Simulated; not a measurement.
# BiCl3: a trial structure relaxed

Where does BiCl3 go from the start given, TiAl3 (D0_22) type (I4/mmm, No. 139)?

Program: an electronic-structure code. Level of theory: DFT PBE, scalar-relativistic, plane waves, PAW. These are calculated values, not measurements.

**1. Starting point**

Symmetry: I4/mmm, No. 139, tetragonal system. Conventional cell: a = 4.614 Å, b = 4.614 Å, c = 10.307 Å, α = 90.00°, β = 90.00°, γ = 90.00°. Around Bi (site symmetry 4/mmm) lie 12 Cl at 3.26 to 3.46 Å. Cl (site symmetry 4/mmm) is surrounded by 4 Bi at 3.26 Å. Around Cl (site symmetry -4m2) lie 8 Cl at 3.26 to 3.46 Å and 4 Bi at 3.46 Å.

Coordinates:

```
Bi Cl
1.0
    -2.30719    2.30719    5.15373
     2.30719   -2.30719    5.15373
     2.30719    2.30719   -5.15373
Bi Cl
1 3
Cartesian
  0.0000 0.0000 0.0000
  0.0000 0.0000 5.1537
  2.3072 0.0000 2.5769
  0.0000 2.3072 2.5769
```

**2. A first look at the start**

input.yaml

```yaml
crystal:
  lattice:
    - [-2.3071918274, 2.3071918274, 5.1537271988]
    - [2.3071918274, -2.3071918274, 5.1537271988]
    - [2.3071918274, 2.3071918274, -5.1537271988]
  atoms:
    - { symbol: Bi, position: [0.0, 0.0, 0.0] }
    - { symbol: Cl, position: [0.5, 0.5, 0.0] }
    - { symbol: Cl, position: [0.25, 0.75, 0.5] }
    - { symbol: Cl, position: [0.75, 0.25, 0.5] }
basis:
  ecutwfc: 420
kpoints:
  mp_grid: { grid: [6, 6, 6] }
hamiltonian:
  xc: pbe
scf:
  occupations: { method: gaussian, width: 0.1 }
  lower_state_search: "off"
output:
  forces: true
  stress: true
  eigenvalues: true
```

Started as:

```
> dft run input.yaml --threads 1 --pin off --max-ram 2560MiB --backend cpu --events-out ev --progress --plain --runs-dir out
```

The program printed (excerpt; [...] marks lines left out):

```text
[...]
SCF converged after 7 iterations
Free energy (F): -15635.910466 eV
[...]
E sigma→0 (E₀):  -15635.906684 eV
Entropy (-TS):   -0.007563 eV (-1.891 meV/atom)
Fermi energy:    4.768551 eV
[...]
--- Forces (eV/Å), atoms counted from 1 ---
  atom   1  Bi    -0.00000000     0.00000000    -0.00000000
  atom   2  Cl    -0.00000000     0.00000000     0.00000000
  atom   3  Cl     0.00000000    -0.00000000     0.00000000
  atom   4  Cl    -0.00000000     0.00000000     0.00000000
[...]
--- Stress (GPa, compression-positive) ---
       -3.876615       0.000000      -0.000000
        0.000000      -3.876615      -0.000000
        0.000000      -0.000000     -12.336396
  P = ⅓ Tr σ = -6.6965 GPa (-66.965 kbar)
--- Band table (eV; the first three rows and the last of 30) ---
  k-point 0: bands = ["-19.7463", "-19.7320", "-19.7090", "-19.7080", "-19.7080", "-10.0446", "-8.9195", "-8.2990", "-5.9594", "0.7790", "1.4455", "1.4455", "2.2822", "2.2822", "3.0233", "3.5937", "4.2202", "4.2202", "6.3790", "6.4640", "6.4640", "11.5989"]
[...]
```

It took 5.5 s on 1 thread of Arm Neoverse V1, shared host; peak memory 0.4 GiB.

The probe gives pressure -6.7 GPa, largest force 0.00 eV/Å, gap on this mesh 0.08 eV. Stress or forces are large, so a loose relaxation on a coarse mesh comes first.

[end of part 1 of 3]
